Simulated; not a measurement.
# TaTi: a trial structure relaxed, part 2 of 2

Aim: relax a trial structure of TaTi and see where it ends.

DFT PBE, scalar-relativistic, plane waves, PAW. The steps go on from the part before.

### 4 Spin check on a coarse mesh

File input.yaml:

```yaml
crystal:
  lattice:
    - [5.1274987652, 0.0, 0.0]
    - [0.0, 5.1274987652, 0.0]
    - [0.0, 0.0, 5.2476300534]
  atoms:
    - { symbol: Ti, position: [0.0, 0.5, 0.0], spin: 1.0 }
    - { symbol: Ti, position: [0.5, 0.0, 0.0], spin: 1.0 }
    - { symbol: Ti, position: [0.5, 0.5, 0.0], spin: 1.0 }
    - { symbol: Ta, position: [0.0, 0.5, 0.5] }
    - { symbol: Ta, position: [0.5, 0.0, 0.5] }
    - { symbol: Ta, position: [0.5, 0.5, 0.5] }
basis:
  ecutwfc: 420
kpoints:
  mp_grid: { grid: [4, 4, 4] }
hamiltonian:
  xc: pbe
scf:
  occupations: { method: gaussian, width: 0.1 }
  lower_state_search: "off"
output:
  forces: true
  stress: true
  eigenvalues: true
  populations: true
magnetization:
  spin_polarized: true
```

Launch:

```console
$ dft run input.yaml --threads 1 --pin off --max-ram 2560MiB --backend cpu --events-out ev --progress --plain --runs-dir out
```

The log of the run, cut to the lines that bear on the results:

```text
[...]
SCF converged after 22 iterations
Magnetization: 0.0000 μB (37.5000 up, 37.5000 down)
Absolute magnetization: 0.0000 μB (∫|ρ↑−ρ↓|, with the PAW one-centre terms)
Spin contamination: 0.0000 ħ² per cell (⟨S²⟩ above its minimum at these occupations)
[...]
        0.000000       0.000000       0.024710
  P = ⅓ Tr σ = -0.0085 GPa (-0.085 kbar)
--- Band table (eV; the first three rows and the last of 36) ---
[...]
--- Löwdin populations: 6 sites ---
  site symbol       q [e]    m [muB]
     0     Ti     11.6669     0.0000
     1     Ti     11.6669     0.0000
     2     Ti     11.8972     0.0000
     3     Ta     12.9659    -0.0000
     4     Ta     12.9659    -0.0000
     5     Ta     13.2576     0.0000
  spilling = 0.007729 (of n_electrons = 75.000000)
```

Wall time 18 s (1 thread of Intel Xeon 6975P-C (Granite Rapids), shared host); peak memory 0.56 GiB.

By site:

| atom | Löwdin electrons |
| --- | --- |
| Ti1 | 11.67 |
| Ti2 | 11.67 |
| Ti3 | 11.90 |
| Ta4 | 12.97 |
| Ta5 | 12.97 |
| Ta6 | 13.26 |

The Löwdin counts miss 0.58 of the 75 electrons, which the atomic orbitals do not span, so they are no charges.

The same cell is solved with trial moments on Ti. The largest site moment that stays is 0.00 μB and the cell's total 0.00 μB. The workflow keeps spin only above 0.25 μB on a site, so the next run goes without spin.

### 5 Relaxation on the finer mesh

The end of the coarse run is made exact in the group found at a tolerance of 0.06 Å and reduced to its primitive cell.

File input.yaml:

```yaml
crystal:
  lattice:
    - [5.1274987652, 0.0, 0.0]
    - [0.0, 5.1274987652, 0.0]
    - [0.0, 0.0, 5.2476300534]
  atoms:
    - { symbol: Ti, position: [0.0, 0.5, 0.0] }
    - { symbol: Ti, position: [0.5, 0.0, 0.0] }
    - { symbol: Ti, position: [0.5, 0.5, 0.0] }
    - { symbol: Ta, position: [0.0, 0.5, 0.5] }
    - { symbol: Ta, position: [0.5, 0.0, 0.5] }
    - { symbol: Ta, position: [0.5, 0.5, 0.5] }
basis:
  ecutwfc: 420
kpoints:
  mp_grid: { grid: [8, 8, 8] }
hamiltonian:
  xc: pbe
scf:
  occupations: { method: gaussian, width: 0.1 }
output:
  forces: true
  stress: true
  eigenvalues: true
relax:
  adjacent_minimum: "off"
  f_tol: 0.01
  max_steps: 80
  cell: { stress_tol: 0.05 }
```

Launch:

```console
$ dft run input.yaml --threads 1 --pin off --max-ram 2560MiB --backend cpu --events-out ev --progress --plain --runs-dir out
```

The log of the run:

```text
Warning: RAYON_NUM_THREADS=1 ignored (pool sized by the plan → 1); use --threads N
[... 9 set-up lines as earlier in the session ...]
Crystal: 6 atoms, lattice volume = 137.967 Å³
Basis set: ecut = 420 eV, 2681 PW (Γ), exchange–correlation on 72×72×72 points (8 copies of the dense FFT grid, shifted against one another)
Bands: 45, of which v1, the nominal top of the filled ones, is band 38 counted from 1 (37 counted from 0)
[... 1 set-up line as earlier in the session ...]
Space group: P4/mmm (ITA 123), of the structure as read, at distance tolerance 5.2e-5 Å
k-points: 75 of 512
[... 8 set-up lines as earlier in the session ...]
SCF iter   1: F=—  HF=-37287.080732 eV  |F-HF|=—  |Δ(HF+E_count)|=         —  Δρ=1.11e-2  dr2=2.61e-1  ethr=1.77e-3  ⟨swp⟩=6.7  Hψ=13836  notcnv=0
preconditioner: auto → Kerker (q_TF=auto, 2.465 Å⁻¹)  [metal: Δε(μ)=0.004 eV  Ē_g=2.729 eV  σ=0.100 eV  W_gap=0.02  n_scr=32 (ndim 8)  ℏωp=16.4 eV  f_vac=0.006  D(μ)=8.73/eV (n_scr^D=80)]
SCF iter   2: F=—  HF=-37287.051599 eV  |F-HF|=—  |Δ(HF+E_count)|=   2.91e-2  Δρ=5.32e-3  dr2=6.20e-2  ethr=3.47e-4  ⟨swp⟩=2.0  Hψ=4503  notcnv=0  defer=41
SCF iter   3: F=—  HF=-37287.040367 eV  |F-HF|=—  |Δ(HF+E_count)|=   1.12e-2  Δρ=1.36e-3  dr2=5.75e-3  ethr=8.26e-5  ⟨swp⟩=2.0  Hψ=4026  notcnv=0  defer=41
SCF iter   4: F=—  HF=-37287.039288 eV  |F-HF|=—  |Δ(HF+E_count)|=   1.08e-3  Δρ=4.40e-4  dr2=6.35e-4  ethr=7.67e-6  ⟨swp⟩=2.1  Hψ=4233  notcnv=0  defer=40
SCF iter   5: F=—  HF=-37287.039196 eV  |F-HF|=—  |Δ(HF+E_count)|=   9.22e-5  Δρ=1.93e-4  dr2=1.23e-4  ethr=8.47e-7  ⟨swp⟩=2.0  Hψ=4081  notcnv=0  defer=40
SCF iter   6: F=—  HF=-37287.039192 eV  |F-HF|=—  |Δ(HF+E_count)|=   3.68e-6  Δρ=8.30e-5  dr2=1.45e-5  ethr=1.64e-7  ⟨swp⟩=2.0  Hψ=4071  notcnv=0  defer=40
SCF iter   7: F=—  HF=-37287.039207 eV  |F-HF|=—  |Δ(HF+E_count)|=   1.52e-5  Δρ=2.58e-5  dr2=1.41e-6  ethr=1.93e-8  ⟨swp⟩=2.1  Hψ=4454  notcnv=0  defer=69
SCF iter   8: F=-37287.039208 eV  HF=-37287.039208 eV  |F-HF|=4.86e-8  |Δ(HF+E_count)|=   6.28e-7  Δρ=6.90e-6  dr2=7.11e-8  ethr=1.33e-10  ⟨swp⟩=8.7  Hψ=14304  notcnv=0
SCF 1 converged in 8 iterations: F = -37287.039208 eV  dr2 = 7.11e-8
relax step   1: F+E_penalty+E_count = -37287.03920803 eV  Δ(F+E_penalty+E_count) = +0.000e0 eV  max|allowed force component| = 3.471e-29 eV/Å  Δτ_max = 0.0000 Å  P = +0.437 GPa  Ω = 137.967 Å³  (8 SCF iters, dr2 threshold 1.00e-7 eV, accepted)
Crystal: 6 atoms, lattice volume = 139.003 Å³
Basis set: ecut = 420 eV, 2713 PW (Γ), exchange–correlation on 72×72×72 points (8 copies of the dense FFT grid, shifted against one another)
[... 2 set-up lines as earlier in the session ...]
iter 1 solved again at ethr=4.41e-6 eV; its pass at ethr=3.10e-3 eV (dr2=3.31e-3 eV) is discarded
SCF iter   1: F=—  HF=-37287.040240 eV  |F-HF|=—  |Δ(HF+E_count)|=         —  Δρ=8.44e-4  dr2=3.16e-3  ethr=4.41e-6  ⟨swp⟩=2.2  Hψ=15706  notcnv=0
preconditioner: auto → Kerker (q_TF=auto, 2.462 Å⁻¹)  [metal: Δε(μ)=0.006 eV  Ē_g=2.706 eV  σ=0.100 eV  W_gap=0.03  n_scr=32 (ndim 8)  ℏωp=16.4 eV  f_vac=0.008  D(μ)=8.73/eV (n_scr^D=80)]
SCF iter   2: F=—  HF=-37287.039967 eV  |F-HF|=—  |Δ(HF+E_count)|=   2.72e-4  Δρ=3.64e-4  dr2=6.98e-4  ethr=4.21e-6  ⟨swp⟩=1.4  Hψ=3420  notcnv=0
SCF iter   3: F=—  HF=-37287.039837 eV  |F-HF|=—  |Δ(HF+E_count)|=   1.30e-4  Δρ=1.24e-4  dr2=9.25e-5  ethr=9.31e-7  ⟨swp⟩=1.6  Hψ=3510  notcnv=0
SCF iter   4: F=—  HF=-37287.039844 eV  |F-HF|=—  |Δ(HF+E_count)|=   6.82e-6  Δρ=6.28e-5  dr2=1.18e-5  ethr=1.23e-7  ⟨swp⟩=2.0  Hψ=4113  notcnv=0
SCF iter   5: F=—  HF=-37287.039843 eV  |F-HF|=—  |Δ(HF+E_count)|=   1.53e-6  Δρ=2.32e-5  dr2=1.29e-6  ethr=1.58e-8  ⟨swp⟩=2.0  Hψ=4244  notcnv=0
SCF iter   6: F=-37287.039843 eV  HF=-37287.039843 eV  |F-HF|=1.31e-7  |Δ(HF+E_count)|=   1.45e-7  Δρ=1.02e-5  dr2=2.44e-7  ethr=8.00e-10  ⟨swp⟩=7.1  Hψ=13088  notcnv=0
SCF 2 converged in 6 iterations: F = -37287.039843 eV  dr2 = 2.44e-7
relax step   2: F+E_penalty+E_count = -37287.03984277 eV  Δ(F+E_penalty+E_count) = -6.347e-4 eV  max|allowed force component| = 2.018e-29 eV/Å  Δτ_max = 0.0000 Å  P = -0.230 GPa  Ω = 139.003 Å³  energy of the carried Pulay correction = -1.940e-4 eV  (6 SCF iters, dr2 threshold 6.00e-7 eV, accepted)
Crystal: 6 atoms, lattice volume = 138.655 Å³
iter 1 solved again at ethr=6.37e-7 eV; its pass at ethr=3.10e-3 eV (dr2=4.78e-4 eV) is discarded
SCF iter   1: F=—  HF=-37287.040203 eV  |F-HF|=—  |Δ(HF+E_count)|=         —  Δρ=3.14e-4  dr2=4.63e-4  ethr=6.37e-7  ⟨swp⟩=3.0  Hψ=16388  notcnv=0
preconditioner: auto → Kerker (q_TF=auto, 2.463 Å⁻¹)  [metal: Δε(μ)=0.008 eV  Ē_g=2.715 eV  σ=0.100 eV  W_gap=0.04  n_scr=32 (ndim 8)  ℏωp=16.4 eV  f_vac=0.008  D(μ)=8.71/eV (n_scr^D=80)]
SCF iter   2: F=—  HF=-37287.040171 eV  |F-HF|=—  |Δ(HF+E_count)|=   3.27e-5  Δρ=1.19e-4  dr2=8.66e-5  ethr=6.17e-7  ⟨swp⟩=1.7  Hψ=3466  notcnv=0
SCF iter   3: F=—  HF=-37287.040182 eV  |F-HF|=—  |Δ(HF+E_count)|=   1.12e-5  Δρ=3.95e-5  dr2=9.54e-6  ethr=1.16e-7  ⟨swp⟩=2.0  Hψ=3728  notcnv=0
SCF iter   4: F=—  HF=-37287.040179 eV  |F-HF|=—  |Δ(HF+E_count)|=   2.41e-6  Δρ=1.86e-5  dr2=1.09e-6  ethr=1.27e-8  ⟨swp⟩=2.0  Hψ=4176  notcnv=0
iter 5 did not close the SCF: its close was put off for the readings that it lacked (scf_convergence_deferred on its scf_iter line)
SCF iter   5: F=-37287.040179 eV  HF=-37287.040179 eV  |F-HF|=2.29e-8  |Δ(HF+E_count)|=   1.57e-7  Δρ=7.09e-6  dr2=1.26e-7  ethr=1.45e-9  ⟨swp⟩=2.0  Hψ=4212  notcnv=0
SCF iter   6: F=-37287.040179 eV  HF=-37287.040179 eV  |F-HF|=6.29e-9  |Δ(HF+E_count)|=   1.83e-8  Δρ=2.67e-6  dr2=1.68e-8  ethr=1.68e-10  ⟨swp⟩=3.1  Hψ=11588  notcnv=0
SCF 3 converged in 6 iterations: F = -37287.040179 eV  dr2 = 1.68e-8
relax step   3: F+E_penalty+E_count = -37287.04017931 eV  Δ(F+E_penalty+E_count) = -3.365e-4 eV  max|allowed force component| = 1.381e-29 eV/Å  Δτ_max = 0.0000 Å  P = -0.013 GPa  Ω = 138.655 Å³  energy of the carried Pulay correction = -1.290e-4 eV  (6 SCF iters, dr2 threshold 1.64e-7 eV, accepted)
Initial wavefunctions: pseudopotential atomic-orbital guess (no wavefunctions were taken with the density)
iter 1 solved again at ethr=1.03e-6 eV; its pass at ethr=3.10e-3 eV (dr2=7.73e-4 eV) is discarded
SCF iter   1: F=—  HF=-37287.040187 eV  |F-HF|=—  |Δ(HF+E_count)|=         —  Δρ=9.65e-5  dr2=3.06e-7  ethr=1.03e-6  ⟨swp⟩=3.9  Hψ=22565  notcnv=0
eigensolver tolerance schedule: the retry pair's looser diagonalisation over-reported the residual by 2529.84 of it (diagonalisation noise at 5.32 of the residual, at the tolerance the schedule requests for it); recorded, not acted on — ethr = c·dr2/N_el stays at c = 1.0e-1
preconditioner: auto → Kerker (q_TF=auto, 2.463 Å⁻¹)  [metal: Δε(μ)=0.006 eV  Ē_g=2.714 eV  σ=0.100 eV  W_gap=0.04  n_scr=32 (ndim 8)  ℏωp=16.4 eV  f_vac=0.008  D(μ)=8.71/eV (n_scr^D=80)]
SCF iter   2: F=—  HF=-37287.040284 eV  |F-HF|=—  |Δ(HF+E_count)|=   9.66e-5  Δρ=4.89e-5  dr2=7.59e-8  ethr=4.07e-10  ⟨swp⟩=3.0  Hψ=6295  notcnv=0
SCF iter   3: F=—  HF=-37287.040309 eV  |F-HF|=—  |Δ(HF+E_count)|=   2.50e-5  Δρ=2.52e-6  dr2=3.04e-9  ethr=1.01e-10  ⟨swp⟩=1.0  Hψ=3375  notcnv=0
SCF iter   4: F=—  HF=-37287.040309 eV  |F-HF|=—  |Δ(HF+E_count)|=   5.48e-8  Δρ=5.25e-7  dr2=7.57e-10  ethr=4.05e-12  ⟨swp⟩=2.0  Hψ=4205  notcnv=0
SCF iter   5: F=—  HF=-37287.040309 eV  |F-HF|=—  |Δ(HF+E_count)|=  2.91e-10  Δρ=2.44e-7  dr2=1.70e-10  ethr=1.01e-12  ⟨swp⟩=2.0  Hψ=3854  notcnv=0
SCF iter   6: F=-37287.040309 eV  HF=-37287.040309 eV  |F-HF|=1.46e-11  |Δ(HF+E_count)|=  9.46e-11  Δρ=1.33e-7  dr2=3.72e-11  ethr=1.00e-12  ⟨swp⟩=6.2  Hψ=11694  notcnv=0
SCF 4 converged in 6 iterations: F = -37287.040309 eV  dr2 = 3.72e-11
relax step   4: F+E_penalty+E_count = -37287.04030905 eV  Δ(F+E_penalty+E_count) = -1.297e-4 eV  max|allowed force component| = 1.104e-29 eV/Å  Δτ_max = 0.0000 Å  P = -0.013 GPa  Ω = 138.655 Å³  stress off target by 4.49e-2 GPa  SCF on the basis re-selected at this cell (its energy is not comparable with the rows above)  (6 SCF iters)
basis re-selected at this cell: Δ(F+E_penalty+E_count) = -1.297e-4 eV, ΔP = +0.000 GPa vs the last step (what re-selecting the basis moved, of the pressure what is left beyond the Pulay correction that the steps carried, after the strain that the cell walked since its last selection, with what the two solves' SCF thresholds leave and, on support functions, any second-order correction that the steps lacked; it is no measure of the basis error at this ecutwfc). This SCF's stress stands 4.49e-2 GPa from its target on what of the cell is left free (relax.cell.stress_tol is 5.00e-2 GPa) and its largest allowed force component is 1.10e-29 eV/Å (relax.f_tol is 1.00e-2 eV/Å): within both
SCF converged after 6 iterations
Free energy (F): -37287.040309 eV
Harris-Foulkes:  -37287.040309 eV  (|F-HF|=1.46e-11)
Internal energy: -37286.996760 eV  (E = F + TS)
E sigma→0 (E₀):  -37287.018535 eV
Entropy (-TS):   -0.043549 eV (-7.258 meV/atom)
Fermi energy:    11.603081 eV
--- Per-component energies (eV) ---
  E_band       = -1128.534257
  E_kinetic    = 1916.318438
  E_local      = -6246.443243  (includes V_loc(G=0)·N_el)
  E_nonlocal   = 80.385417
  E_hartree    = 2474.671838
  E_xc         = -941.738364
  E_vxc        = -970.004283  (∫ρ·V_xc dr)
  E_paw        = -28337.292112  (= ΣΔE_a)
  E_vpaw       = -858.135059  (= ΣTr[D̂ρ^β])
  E_aug_tail   = 0.000841  (compensation charges beyond the density's cutoff)
  E_ewald      = -6232.899576
  E_smearing   = -0.043549  (= −TS)
  E_closure    = 0.000000  (closes the sum)
  Σ components = -37287.040309   (vs F -37287.040309, Δ=0.00e0)
--- Forces (eV/Å), atoms counted from 1 ---
  atom   1  Ti     0.00000000     0.00000000     0.00000000
  atom   2  Ti     0.00000000     0.00000000     0.00000000
  atom   3  Ti    -0.00000000    -0.00000000     0.00000000
  atom   4  Ta     0.00000000     0.00000000     0.00000000
  atom   5  Ta     0.00000000    -0.00000000     0.00000000
  atom   6  Ta     0.00000000     0.00000000     0.00000000
  max |Σ_I F_I| component: 9.47e-30 eV/Å
--- Stress (GPa, compression-positive) ---
       -0.042123       0.000000       0.000000
        0.000000      -0.042123       0.000000
        0.000000       0.000000       0.044915
  P = ⅓ Tr σ = -0.0131 GPa (-0.131 kbar)
--- Band table (eV; the first three rows and the last of 75) ---
  k-point 0: bands = ["-56.2039", "-56.1821", "-55.3231", "-45.1502", "-45.1263", "-44.4768", "-23.4165", "-23.4165", "-22.9231", "-22.8599", "-22.8097", "-22.8097", "-22.2364", "-21.6980", "-21.6980", "-21.5256", "-21.5256", "-21.3093", "-21.3093", "-21.1537", "-21.1351", "-20.6536", "-20.5002", "-20.5002", "5.3609", "8.1524", "8.1524", "8.3635", "8.4679", "8.7700", "9.5693", "9.7213", "10.0678", "10.6265", "10.7754", "10.8004", "11.1491", "11.1491", "12.0923", "12.1779", "12.2955", "12.2955", "13.5926", "13.7877", "13.7877"]
  k-point 1: bands = ["-56.2039", "-56.1821", "-55.3231", "-45.1503", "-45.1265", "-44.4769", "-23.4159", "-23.4159", "-22.8962", "-22.8338", "-22.8092", "-22.8092", "-22.2075", "-21.6988", "-21.6988", "-21.5261", "-21.5261", "-21.3088", "-21.3088", "-21.1861", "-21.1667", "-20.6884", "-20.5008", "-20.5008", "5.4625", "8.2417", "8.2417", "8.3924", "8.5236", "8.7437", "9.7159", "9.8244", "9.9892", "10.5703", "10.7577", "10.9423", "11.2404", "11.2404", "11.8159", "11.9668", "11.9668", "12.3916", "13.6019", "13.9623", "13.9623"]
  k-point 2: bands = ["-56.2038", "-56.1820", "-55.3231", "-45.1507", "-45.1268", "-44.4773", "-23.4146", "-23.4146", "-22.8266", "-22.8081", "-22.8081", "-22.7663", "-22.1317", "-21.7007", "-21.7007", "-21.5276", "-21.5276", "-21.3076", "-21.3076", "-21.2690", "-21.2473", "-20.7783", "-20.5023", "-20.5023", "5.7383", "8.4677", "8.4971", "8.4971", "8.5595", "8.6347", "9.9193", "10.1096", "10.1728", "10.4303", "10.7324", "11.3167", "11.3167", "11.3908", "11.5095", "11.5095", "11.5597", "12.3778", "13.6252", "13.8115", "13.8115"]
  k-point 74: bands = ["-56.1839", "-56.1839", "-55.3430", "-45.1300", "-45.1300", "-44.4992", "-22.8560", "-22.7883", "-22.7810", "-22.7346", "-22.6643", "-22.6643", "-22.0634", "-22.0634", "-22.0541", "-21.5604", "-21.5214", "-21.4186", "-21.3889", "-21.3783", "-21.3783", "-20.9454", "-20.8183", "-20.8183", "9.1198", "9.1198", "9.1413", "9.1874", "9.6472", "9.6472", "9.8406", "9.9933", "11.7158", "11.7158", "11.9630", "12.1362", "12.1362", "12.1386", "12.5629", "12.6280", "12.6280", "12.6629", "12.6629", "12.7242", "12.8614"]
--- Relaxed structure (3 steps of the walk, 3 accepted, 1 SCFs on fresh bases) ---
  F+E_penalty+E_count = -37287.04030905 eV   max|allowed force component| = 1.104e-29 eV/Å   (the final SCF, on the basis selected at the relaxed cell)
  cell:  # Å, volume = 138.6554 Å³
    - [5.1332125701186015, -9.555599548361692e-35, 0.0]
    - [-9.555599548361692e-35, 5.1332125701186015, 0.0]
    - [0.0, 0.0, 5.262092010364236]
  atoms:
    - { symbol: Ti, position: [3.525146592685528e-36, 0.5, 0.0] }
    - { symbol: Ti, position: [0.5, 1.3373090260567104e-37, 0.0] }
    - { symbol: Ti, position: [0.5, 0.5, 0.0] }
    - { symbol: Ta, position: [3.703963913883971e-36, 0.5, 0.49999999999999994] }
    - { symbol: Ta, position: [0.5, 1.749964382668504e-37, 0.49999999999999994] }
    - { symbol: Ta, position: [0.5, 0.5, 0.49999999999999994] }
```

Wall time 66 s (1 thread of Intel Xeon 6975P-C (Granite Rapids), shared host); peak memory 0.68 GiB.

Step by step:

```csv
step,energy from step 1 (eV/cell),largest force component (eV/Å),pressure (GPa),volume (Å³)
1,0.0000,0.0000,0.44,137.97
2,-0.0006,0.0000,-0.23,139.00
3,-0.0010,0.0000,-0.01,138.66
4,-0.0011,0.0000,-0.01,138.66
```

Step 1 is the start. Step 4 repeats the geometry before it on a plane-wave basis chosen anew for that cell, so its energy need not be comparable with the rows above.

|  | before | after | change |
| --- | --- | --- | --- |
| a (Å) | 5.127 | 5.133 | +0.1 % |
| b (Å) | 5.127 | 5.133 | +0.1 % |
| c (Å) | 5.248 | 5.262 | +0.3 % |
| volume (Å³/atom) | 22.99 | 23.11 | +0.5 % |
| shortest distance (Å) | 2.564 | 2.567 | +0.1 % |
| space group (0.01 Å) | P4/mmm | P4/mmm | same |

Forces and stress were held to the start's 16 operations: a distortion of lower symmetry was not tested.

### 6 Results

What follows sums up all 2 parts. Changes of volume or cell count from the first structure of part 1.

| quantity | value |
| --- | --- |
| symmetry at the end (tolerance 0.05 Å) | space group P4/mmm (No. 123) |
| conventional cell | a = 5.133 Å, b = 5.133 Å, c = 5.262 Å, α = 90.00°, β = 90.00°, γ = 90.00° |
| volume | 23.11 Å³/atom |
| energy over the elements | +1.46 eV/atom |
| gap on the mesh | none (metal) |

In words: The space group P4/mmm (No. 123) is kept, and the volume per atom grows by 24.5 % from the first guess. With a positive formation energy it can't be a ground state. No finished test with a distortion of lower symmetry is shown, so the end may be a saddle point. The runs treat Ta without spin-orbit coupling. Other magnetic orders were not searched.
